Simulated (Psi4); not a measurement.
# SnS (SMILES [S][Sn]): TPSS/def2-TZVP (core potential)

Aim: the vertical singlet–triplet gap of SnS at TPSS/def2-TZVP (core potential), from 2 runs. 

Program for the calculation: Psi4 1.11.

28 further runs of the same task are left out: 25 that didn't finish, 3 set aside as unsound or not needed.

## (1) The structure to begin with

The species is SnS (2 atoms), meant as a singlet with charge 0. As SMILES, `[S][Sn]`. Geometry: the measured bond length.

Bond lengths: S1–Sn2 2.209 Å.

## (2) The energy at TPSS/def2-TZVP (core potential)

File input.inp:

```
memory 1600 mb

molecule system {
  0 1
  S      0.000000     0.000000     0.000000
  Sn     0.000000     0.000000     2.209026
  units angstrom
  symmetry c1
  no_reorient
  no_com
}

set {
  puream true
  e_convergence 1e-09
  d_convergence 1e-08
  scf_type pk
  dft_radial_points 99
  dft_spherical_points 590
}

e_tot, wfn = energy("tpss/def2-TZVP", return_wfn=True)
oeprop(wfn, "LOWDIN_CHARGES", "MAYER_INDICES", "WIBERG_LOWDIN_INDICES")
```

On the command line:

```
$ psi4 input.inp input.out -n 1
```

input.out:

```text
[...]
    !!!  WARNING: ECP capability is in beta. Please check occupations closely.  !!!
[...]
  Running in c1 symmetry.
[...]
  Nuclear repulsion =   84.322401889267027
[...]
  Multiplicity = 1
[...]
  Nalpha       = 19
  Nbeta        = 19
[...]
    Number of basis functions: 87
[...]
 WARNING: Atomic UHF is not converging! Try casting from a smaller basis or call Rob at CCMST.
   -------------------------
[...]
   @RKS iter   1:  -612.21761533396239   -8.69312e-01   9.23141e-03 DIIS/ADIIS
[...]
   @RKS iter  12:  -612.48696192505474   -1.25056e-12   1.27892e-09 DIIS
[...]
    Orbital Energies [Eh]
    ---------------------
    Doubly Occupied:
       1A    -88.329538     2A     -7.709905     3A     -5.685977
       4A     -5.685933     5A     -5.685933     6A     -4.943686
       7A     -3.318230     8A     -3.318230     9A     -3.307886
      10A     -0.961455    11A     -0.961455    12A     -0.957081
      13A     -0.953457    14A     -0.953457    15A     -0.615059
      16A     -0.396646    17A     -0.236791    18A     -0.234635
      19A     -0.234635
[...]
  @RKS Final Energy:  -612.48696192505474
   => Energetics <=
    Nuclear Repulsion Energy =             84.3224018892670273
    One-Electron Energy =               -1094.9375505531545514
    Two-Electron Energy =                 441.7869763930601152
    DFT Exchange-Correlation Energy =     -43.6587896542272205
    Empirical Dispersion Energy =           0.0000000000000000
    VV10 Nonlocal Energy =                  0.0000000000000000
    Total Energy =                       -612.4869619250547430
[...]
 Multipole Moments:
 ------------------------------------------------------------------------------------
     Multipole            Electronic (a.u.)      Nuclear  (a.u.)        Total (a.u.)
 ------------------------------------------------------------------------------------
 L = 1.  Multiply by 2.5417464519 to convert [e a0] to [Debye]
 Dipole X            :          0.0000000            0.0000000            0.0000000
 Dipole Y            :          0.0000000            0.0000000            0.0000000
 Dipole Z            :        -90.5865408           91.8379912            1.2514503
 Magnitude           :                                                    1.2514503
[...]
```

It took 8.1 s on 1 thread of Intel Xeon 6975P-C (Granite Rapids), shared host; peak memory 0.9 GiB.

## (3) The triplet: energy and forces at UTPSS/def2-TZVP (core potential)

File calc.in:

```
memory 1600 mb

molecule geom {
  0 3
  S      0.000000     0.000000     0.000000
  Sn     0.000000     0.000000     2.209026
  symmetry c1
  no_reorient
  no_com
}

set basis def2-TZVP
set reference uks
set puream true
set e_convergence 1e-09
set d_convergence 1e-08
set scf_type pk
set dft_radial_points 99
set dft_spherical_points 590
set maxiter 200

energy_value, wavefunction = gradient('tpss', return_wfn=True)
oeprop(wavefunction, 'QUADRUPOLE', 'WIBERG_LOWDIN_INDICES', 'MULLIKEN_CHARGES')
```

On the command line:

```
$ psi4 calc.in calc.out -n 1
```

calc.out:

```text
[...]
    !!!  WARNING: ECP capability is in beta. Please check occupations closely.  !!!
[...]
  Running in c1 symmetry.
[...]
  Nuclear repulsion =   84.322401889267027
[...]
  Multiplicity = 3
[...]
  Nalpha       = 20
  Nbeta        = 18
[...]
    Number of basis functions: 87
[...]
 WARNING: Atomic UHF is not converging! Try casting from a smaller basis or call Rob at CCMST.
   -------------------------
[...]
   @UKS iter   1:  -612.08307239597593   -7.34769e-01   9.22072e-03 ADIIS/DIIS
[...]
   @UKS iter  18:  -612.38404802801165    7.67386e-11   3.38798e-09 DIIS
[...]
   @S^2 Observed:                2.008004775E+00
[...]
    Orbital Energies [Eh]
    ---------------------
    Alpha Occupied:
       1A    -88.381569     2A     -7.762848     3A     -5.749417
       4A     -5.735794     5A     -5.734423     6A     -4.925845
       7A     -3.302197     8A     -3.294484     9A     -3.294293
      10A     -0.947921    11A     -0.941987    12A     -0.941487
      13A     -0.939148    14A     -0.936582    15A     -0.676427
      16A     -0.413130    17A     -0.313662    18A     -0.273783
      19A     -0.255773    20A     -0.137203
    Alpha Virtual:
      21A     -0.116889    22A     -0.012985    23A      0.076884
      24A      0.082648    25A      0.100927    26A      0.122410
[...]
  @UKS Final Energy:  -612.38404802801165
   => Energetics <=
    Nuclear Repulsion Energy =             84.3224018892670273
    One-Electron Energy =               -1094.3749090375340529
    Two-Electron Energy =                 441.3537663183383302
    DFT Exchange-Correlation Energy =     -43.6853071980828958
    Empirical Dispersion Energy =           0.0000000000000000
    VV10 Nonlocal Energy =                  0.0000000000000000
    Total Energy =                       -612.3840480280116481
[...]
  -Total Gradient:
     Atom            X                  Y                   Z
    ------   -----------------  -----------------  -----------------
       1       -0.000000000270    -0.000000000453     0.088922060033
       2        0.000000000270     0.000000000451    -0.088916849505
[...]
 Multipole Moments:
 ------------------------------------------------------------------------------------
     Multipole            Electronic (a.u.)      Nuclear  (a.u.)        Total (a.u.)
 ------------------------------------------------------------------------------------
 L = 1.  Multiply by 2.5417464519 to convert [e a0] to [Debye]
 Dipole X            :          0.0000000            0.0000000            0.0000000
 Dipole Y            :         -0.0000000            0.0000000           -0.0000000
 Dipole Z            :        -91.6969308           91.8379912            0.1410604
 Magnitude           :                                                    0.1410604
 L = 2.  Multiply by 1.3450342976 to convert [e a0^2] to [Debye ang]
 Quadrupole XX       :        -26.7484029            0.0000000          -26.7484029
 Quadrupole XY       :          0.0417767            0.0000000            0.0417767
[...]
  Mulliken Charges: (a.u.)
   Center  Symbol    Alpha    Beta     Spin     Total
       1     S     8.61684  7.61970  0.99714 -0.23654
       2    SN    11.38316 10.38030  1.00286  0.23654
   Total alpha = 20.00000, Total beta = 18.00000, Total charge = -0.00000
  Wiberg Bond Indices using Orthogonal Lowdin Orbitals:
  Total Bond Index:
  Irrep: 1 Size: 2 x 2
                 1                   2
[...]
```

It took 20 s on 1 thread of Intel Xeon 6975P-C (Granite Rapids), shared host; peak memory 0.9 GiB.

## (4) Outcome

At TPSS/def2-TZVP (core potential):

```
                                        quantity          value
                           singlet: total energy  -612.48696 Eh
                          singlet: dipole moment         3.18 D
                            singlet: HOMO energy       -6.38 eV
                            singlet: LUMO energy       -3.09 eV
                          singlet: HOMO–LUMO gap        3.30 eV
                           triplet: total energy  -612.38405 Eh
                          triplet: dipole moment         0.36 D
     triplet: HOMO energy (highest over α and β)       -3.73 eV
                                   triplet: ⟨S²⟩          2.008
               triplet: largest force on an atom     4.573 eV/Å
vertical energy of the triplet above the singlet       2.800 eV
```

**Reading.** At this shape the triplet lies 2.80 eV (65 kcal/mol) above the singlet.
